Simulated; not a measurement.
**H-BN monolayer SiC, cell of 2 atoms**

Wanted: energy, pressure and frontier levels of the defect-free cell (PBEsol, HSE06 and r²SCAN).

All numbers are computed with an electronic-structure code (PAW, plane waves).

## (1) The system as built

2 atoms (1 Si, 1 C); a = 3.085 Å, b = 3.085 Å, c = 15.000 Å, α = 90.00°, β = 90.00°, γ = 120.00°.

Steps to follow: (2) PBEsol single point at a 9×9×1 mesh, on 7 threads of Arm Neoverse-V2; (3) HSE06 single point at a 9×9×1 mesh, on 7 threads of Arm Neoverse-V2; (4) r²SCAN single point at a 9×9×1 mesh, on 7 threads of Arm Neoverse-V2.

## (2) Single point with PBEsol

in.yaml reads:

```yaml
crystal:
  lattice:
    - [3.085368, 0.000000, 0.000000]
    - [-1.542684, 2.672007, 0.000000]
    - [0.000000, 0.000000, 15.000000]
  atoms:
    - { symbol: Si, position: [0.333333, 0.666667, 0.500000] }
    - { symbol: C, position: [0.666667, 0.333333, 0.500000] }
kpoints:
  mp_grid: { grid: [9, 9, 1] }
  band_path: { path: [VBM, CBM], npoints: 2 }
hamiltonian:
  xc: pbesol
scf:
  occupations: { method: fermi_dirac, width: 0.01 }
output:
  forces: true
  eigenvalues: true
  stress: true
  populations: true
```

Started as:

```sh
> dft run in.yaml --threads 7 --pin off --max-ram 13300MiB --runs-dir r --events-out ev --progress --plain
```

The log of this run was not kept. Its report gave:

| item | value |
| --- | --- |
| plane waves | 2415 |
| k points | 12 |
| bands | 8 |
| electrons | 8 |
| SCF iterations | 6 |
| free energy (eV) | -867.4933 |
| E at zero smearing (eV) | -867.4933 |
| Fermi energy (eV) | -1.382 |
| largest force (eV/Å) | 0.000 on atom 1 |
| pressure (GPa) | 0.00 |

It took 1.2 s on 7 threads of Arm Neoverse-V2, shared host; peak memory 0.55 GiB.

Spacing of the frontier levels at a 9×9×1 mesh: 2.57 eV (-2.666 to -0.092 eV).

Between the zone's band edges, which the band path joins, the gap is 2.531 eV.

## (3) HSE06 on the same atoms

Changes to in.yaml since step 2:

```diff
@@ -12,3 +12,3 @@
 hamiltonian:
-  xc: pbesol
+  xc: hse06
 scf:
@@ -18,3 +18,2 @@
   eigenvalues: true
-  stress: true
   populations: true
```

Started as:

```sh
> dft run in.yaml --threads 7 --pin off --max-ram 13300MiB --runs-dir r --events-out ev --progress --plain
```

From the report of the run (the log itself wasn't saved):

| item | value |
| --- | --- |
| plane waves | 2415 |
| k points | 12 |
| bands | 8 |
| electrons | 8 |
| SCF iterations | 10 |
| outer exchange loops | 2 |
| free energy (eV) | -886.6558 |
| E at zero smearing (eV) | -886.6558 |
| Fermi energy (eV) | -1.347 |
| largest force (eV/Å) | 0.000 on atom 1 |

Run time: 84 s. Hardware: 7 threads of Arm Neoverse-V2, shared host; peak memory 1.8 GiB.

At a 9×9×1 mesh the filled levels end at -3.054 eV and the empty ones begin at 0.372 eV, a spacing of 3.43 eV.

Between the zone's band edges, which the band path joins, the gap is 3.365 eV.

## (4) r²SCAN on the same atoms

Changes to in.yaml since step 3:

```diff
@@ -12,3 +12,3 @@
 hamiltonian:
-  xc: hse06
+  xc: r2scan
 scf:
```

Started as:

```sh
> dft run in.yaml --threads 7 --pin off --max-ram 13300MiB --runs-dir r --events-out ev --progress --plain
```

Only the run's report was kept, not its log:

| item | value |
| --- | --- |
| plane waves | 3163 |
| k points | 12 |
| bands | 8 |
| electrons | 8 |
| SCF iterations | 6 |
| free energy (eV) | -890.2094 |
| E at zero smearing (eV) | -890.2094 |
| Fermi energy (eV) | -1.299 |
| largest force (eV/Å) | 0.000 on atom 1 |

Run time: 2 s. Hardware: 7 threads of Arm Neoverse-V2, shared host; peak memory 0.78 GiB.

Top filled level -2.743 eV, lowest empty level 0.150 eV: 2.89 eV apart at a 9×9×1 mesh.

Between the zone's band edges, which the band path joins, the gap is 2.856 eV.

## (5) Outcome

| level | time | top filled to lowest empty (eV) | gap over the zone (eV) | energy (eV/atom) | pressure (GPa) |
| --- | --- | --- | --- | --- | --- |
| PBEsol | 1.2 s (7 CPU threads) | 2.57 | 2.53 | -433.7466 | 0.00 |
| HSE06 | 84 s (7 CPU threads) | 3.43 | 3.37 | -443.3279 | - |
| r²SCAN | 2 s (7 CPU threads) | 2.89 | 2.86 | -445.1047 | - |

**In words.** At the same k points, PBEsol gives a spacing 0.85 eV smaller and r²SCAN gives a spacing 0.53 eV smaller than the 3.43 eV of HSE06.
